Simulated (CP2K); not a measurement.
# C2H4BClO (SMILES ClC1CBO1) at PM6

What is the energy difference between two shapes of C2H4BClO at PM6? 

The calculation is run with CP2K 2026.2.

2 further runs of the same task are left out: 2 set aside as unsound or not needed.

**1. The system as given**

C2H4BClO has 9 atoms, charge 0, and is taken as a singlet. SMILES: `ClC1CBO1`. The coordinates come from a GFN2-xTB relaxation.

Bond lengths: Cl1–C2 1.773 Å, C2–C3 1.534 Å, C3–B4 1.591 Å, C2–O5 1.411 Å, B4–O5 1.362 Å, C2–H6 1.093 Å, C3–H7 1.087 Å, C3–H8 1.086 Å, B4–H9 1.162 Å. Some angles: Cl1–C2–C3 115.5°, Cl1–C2–O5 111.5°, C3–C2–O5 94.0°, C2–C3–B4 79.8°, C3–B4–O5 93.5°, C2–O5–B4 92.6°, Cl1–C2–H6 107.1°, C3–C2–H6 117.1°, O5–C2–H6 111.2°, C2–C3–H7 112.7°.

**2. Energy and forces at PM6**

Contents of job.inp:

```
&GLOBAL
  PROJECT job
  RUN_TYPE ENERGY_FORCE
  PRINT_LEVEL MEDIUM
&END GLOBAL

&FORCE_EVAL
  METHOD QUICKSTEP
  &DFT
    &QS
      METHOD PM6
      EPS_DEFAULT 1.0E-10
      &SE
        &COULOMB
          CUTOFF [angstrom] 50
          RC_RANGE [angstrom] 0
        &END COULOMB
        &EXCHANGE
          CUTOFF [angstrom] 50
          RC_RANGE [angstrom] 0
        &END EXCHANGE
      &END SE
    &END QS
    &POISSON
      PERIODIC NONE
      POISSON_SOLVER ANALYTIC
    &END POISSON
    &SCF
      SCF_GUESS ATOMIC
      EPS_SCF 1.0E-06
      MAX_SCF 40
      &OT
        MINIMIZER CG
        PRECONDITIONER FULL_SINGLE_INVERSE
      &END OT
      &OUTER_SCF
        EPS_SCF 1.0E-06
        MAX_SCF 10
      &END OUTER_SCF
    &END SCF
    &PRINT
      &MOMENTS
        PERIODIC F
        REFERENCE COM
        MAX_MOMENT 1
      &END MOMENTS
      &MO_CUBES
        NLUMO 1
        NHOMO -1
        WRITE_CUBE F
      &END MO_CUBES
      &HIRSHFELD OFF
      &END HIRSHFELD
    &END PRINT
  &END DFT
  &SUBSYS
    &CELL
      ABC 13.7 12.2 13
      PERIODIC NONE
    &END CELL
    &COORD
      Cl    -1.944670    -0.960190     0.921250
      C     -0.876710     0.132910     0.022600
      C      0.549920     0.260840     0.570610
      B      0.854780    -0.331870    -0.873940
      O     -0.463010    -0.438130    -1.199250
      H     -1.431090     1.060240    -0.141850
      H      0.729110    -0.384170     1.426640
      H      0.835590     1.274200     0.838580
      H      1.746090    -0.613840    -1.564640
    &END COORD
    &TOPOLOGY
      &CENTER_COORDINATES
      &END CENTER_COORDINATES
    &END TOPOLOGY
  &END SUBSYS
  &PRINT
    &FORCES ON
    &END FORCES
  &END PRINT
&END FORCE_EVAL
```

Run with:

```console
$ OMP_NUM_THREADS=1 cp2k.psmp -i job.inp -o job.out
```

Log:

```text
CP2K| version string:                                       CP2K version 2026.2
[...]
 GLOBAL| Method name                                                        CP2K
[...]
 GLOBAL| Run type                                                   ENERGY_FORCE
[...]
                             - Atoms:                                          9
[...]
                             - Spherical basis functions:                     29
[...]
 Number of electrons:                                                         28
[...]
     1 OT CG       0.80E-01    0.0     0.27650134       -27.5053844930 -2.75E+01
[...]
     9 OT CG       0.34E+00    0.0     0.00000094       -33.1155378574 -3.54E-10
  *** SCF run converged in     9 steps ***
  Core-core repulsion energy [eV]:                           1956.95616092630053
  Core Hamiltonian energy [eV]:                             -1451.30081840337994
  Two-electron integral energy [eV]:                        -2813.54990955560243
  Electronic energy [eV]:                                   -2858.07577318118092
  Total energy [eV]:                                         -901.11961225488062
  Atomic reference energy [eV]:                               898.54703413408708
  Heat of formation [kcal/mol]:                               -59.32506550616982
[...]
 SE_DIPOLE| Moment [Debye]         -1.48123671      -1.72548625      -0.39037627
 SE_DIPOLE| Derivative [a.u.]       0.00000000       0.00000000       0.00000000
 *** WARNING in qs_scf_post_se.F:140 :: Printing of MO cube files not ***
 *** implemented for Semi-Empirical method.                           ***
 ENERGY| Total FORCE_EVAL ( QS ) energy [hartree]            -33.115537857490111
 FORCES| Atomic forces [hartree/bohr]
 FORCES|   Atom     x               y               z               |f|
 FORCES|      1 -8.58602068E-04 -5.98746830E-03  2.69558804E-03   6.62217253E-03
 FORCES|      2 -1.11444729E-02  1.73483667E-02  2.60726280E-02   3.32407436E-02
 FORCES|      3 -5.77951873E-03  4.01753564E-03  1.41144322E-02   1.57721471E-02
 FORCES|      4  4.02610601E-02 -1.79615532E-03  3.16322155E-03   4.04250554E-02
 FORCES|      5 -3.44529229E-02 -1.84428623E-02 -4.43884066E-02   5.91394429E-02
 FORCES|      6 -5.41612087E-03  6.75713877E-03 -3.47739936E-03   9.33196635E-03
 FORCES|      7  6.96770007E-03 -2.26115170E-03  3.16601491E-03   7.98030711E-03
 FORCES|      8  4.89041649E-03  1.07642460E-03 -1.01632387E-04   5.00851200E-03
 FORCES|      9  5.53246085E-03 -7.11828005E-04 -1.24444630E-03   5.71519630E-03
 FORCES| Sum     3.33066907E-16  1.94289029E-16  7.49400542E-16
 FORCES| Total atomic force                                       8.42782869E-16
[...]
```

Run time: 1.6 s. Hardware: 1 thread of Intel Xeon Platinum 8375C at 2.90GHz (Ice Lake), shared host; peak memory 0.19 GiB.

**3. The distorted shape**

Contents of job.inp:

```
&GLOBAL
  PROJECT job
  RUN_TYPE ENERGY_FORCE
  PRINT_LEVEL MEDIUM
&END
&FORCE_EVAL
  METHOD Quickstep
  &DFT
    ! Quickstep
    &QS
      METHOD PM6
      EPS_DEFAULT 1.0E-10
      &SE
        &COULOMB
          CUTOFF [angstrom] 50
          RC_RANGE [angstrom] 0
        &END
        &EXCHANGE
          CUTOFF [angstrom] 50
          RC_RANGE [angstrom] 0
        &END
      &END
    &END
    &POISSON
      PERIODIC NONE
      POISSON_SOLVER ANALYTIC
    &END
    &SCF
      SCF_GUESS ATOMIC
      EPS_SCF 1.0E-06
      MAX_SCF 40
      &OT
        MINIMIZER CG
        PRECONDITIONER FULL_SINGLE_INVERSE
      &END
      &OUTER_SCF
        EPS_SCF 1.0E-06
        MAX_SCF 10
      &END
    &END
    ! extra output
    &PRINT
      &MOMENTS
        PERIODIC F
        REFERENCE COM
        MAX_MOMENT 1
      &END
      &MO_CUBES
        NLUMO 1
        NHOMO -1
        WRITE_CUBE F
      &END
      &HIRSHFELD OFF
      &END
    &END
  &END
  ! structure
  &SUBSYS
    &CELL
      ABC 13.7 12.2 13
      PERIODIC NONE
    &END
    &COORD
      Cl    -1.944592    -0.939557     0.908326
      C     -0.903158     0.144561     0.019438
      C      0.517254     0.254582     0.556786
      B      0.857968    -0.352911    -0.870093
      O     -0.479366    -0.462199    -1.181891
      H     -1.433071     1.088166    -0.132244
      H      0.736816    -0.352051     1.422023
      H      0.835245     1.224753     0.834298
      H      1.734622    -0.640456    -1.576781
    &END
    &TOPOLOGY
      &CENTER_COORDINATES
      &END
    &END
  &END
  &PRINT
    &FORCES ON
    &END
  &END
&END
```

Run with:

```console
$ OMP_NUM_THREADS=1 cp2k.psmp -i job.inp -o job.out
```

Log:

```text
CP2K| version string:                                       CP2K version 2026.2
[...]
 GLOBAL| Method name                                                        CP2K
[...]
 GLOBAL| Run type                                                   ENERGY_FORCE
[...]
                             - Atoms:                                          9
[...]
                             - Spherical basis functions:                     29
[...]
 Number of electrons:                                                         28
[...]
     1 OT CG       0.80E-01    0.0     0.27760491       -27.4969862873 -2.75E+01
[...]
    10 OT CG       0.31E+00    0.0     0.00000048       -33.1145755721 -8.66E-11
  *** SCF run converged in    10 steps ***
  Core-core repulsion energy [eV]:                           1965.78800992921720
  Core Hamiltonian energy [eV]:                             -1452.27874796777655
  Two-electron integral energy [eV]:                        -2829.20537820048185
  Electronic energy [eV]:                                   -2866.88143706801748
  Total energy [eV]:                                         -901.09342713880039
  Atomic reference energy [eV]:                               898.54703413408708
  Heat of formation [kcal/mol]:                               -58.72122233647333
[...]
 SE_DIPOLE| Moment [Debye]         -1.56091869      -1.69826249      -0.48239587
 SE_DIPOLE| Derivative [a.u.]       0.00000000       0.00000000       0.00000000
 *** WARNING in qs_scf_post_se.F:140 :: Printing of MO cube files not ***
 *** implemented for Semi-Empirical method.                           ***
 ENERGY| Total FORCE_EVAL ( QS ) energy [hartree]            -33.114575572093862
 FORCES| Atomic forces [hartree/bohr]
 FORCES|   Atom     x               y               z               |f|
 FORCES|      1 -1.14118326E-02 -1.30256619E-02  1.08098356E-02   2.04144639E-02
 FORCES|      2 -1.61107749E-03  1.74136964E-02  2.09683044E-02   2.73038858E-02
 FORCES|      3  6.39287039E-03 -7.78767992E-06  1.67702820E-02   1.79474569E-02
 FORCES|      4  2.13386910E-02 -1.94101136E-03  1.10936906E-03   2.14554878E-02
 FORCES|      5 -2.57750561E-02 -1.64453978E-02 -5.03395103E-02   5.88971215E-02
 FORCES|      6 -5.79949500E-03  5.72446048E-03 -6.55711577E-03   1.04594148E-02
 FORCES|      7  3.61747216E-03 -8.61037527E-03  6.00641798E-03   1.11041309E-02
 FORCES|      8  7.61341652E-03  1.77227052E-02  1.47017300E-03   1.93447615E-02
 FORCES|      9  5.63501122E-03 -8.30628082E-04 -2.37755921E-04   5.70086155E-03
 FORCES| Sum    -2.22044605E-16 -3.60822483E-16  1.59594560E-16
 FORCES| Total atomic force                                       4.52732917E-16
[...]
```

It took 1.6 s on 1 thread of Intel Xeon Platinum 8375C at 2.90GHz (Ice Lake), shared host; peak memory 0.19 GiB.

**4. What came out**

Level: PM6.

| quantity | value |
| --- | --- |
| first shape: total energy | -33.11554 Eh |
| first shape: dipole moment | 2.31 D |
| first shape: heat of formation at this unrelaxed shape | -59.3 kcal/mol |
| first shape: largest force on an atom | 3.041 eV/Å |
| distorted shape: total energy | -33.11458 Eh |
| distorted shape: dipole moment | 2.36 D |
| distorted shape: heat of formation at this unrelaxed shape | -58.7 kcal/mol |
| distorted shape: largest force on an atom | 3.029 eV/Å |
| energy change with the atoms displaced | 0.026 eV |

In words: With the atoms displaced the energy rises by 0.03 eV (0.6 kcal/mol). The first shape isn't relaxed at this level, so the change isn't measured from a minimum. The largest force (first shape) is 3.04 eV/Å: the shape isn't a stationary point for this species at this level.
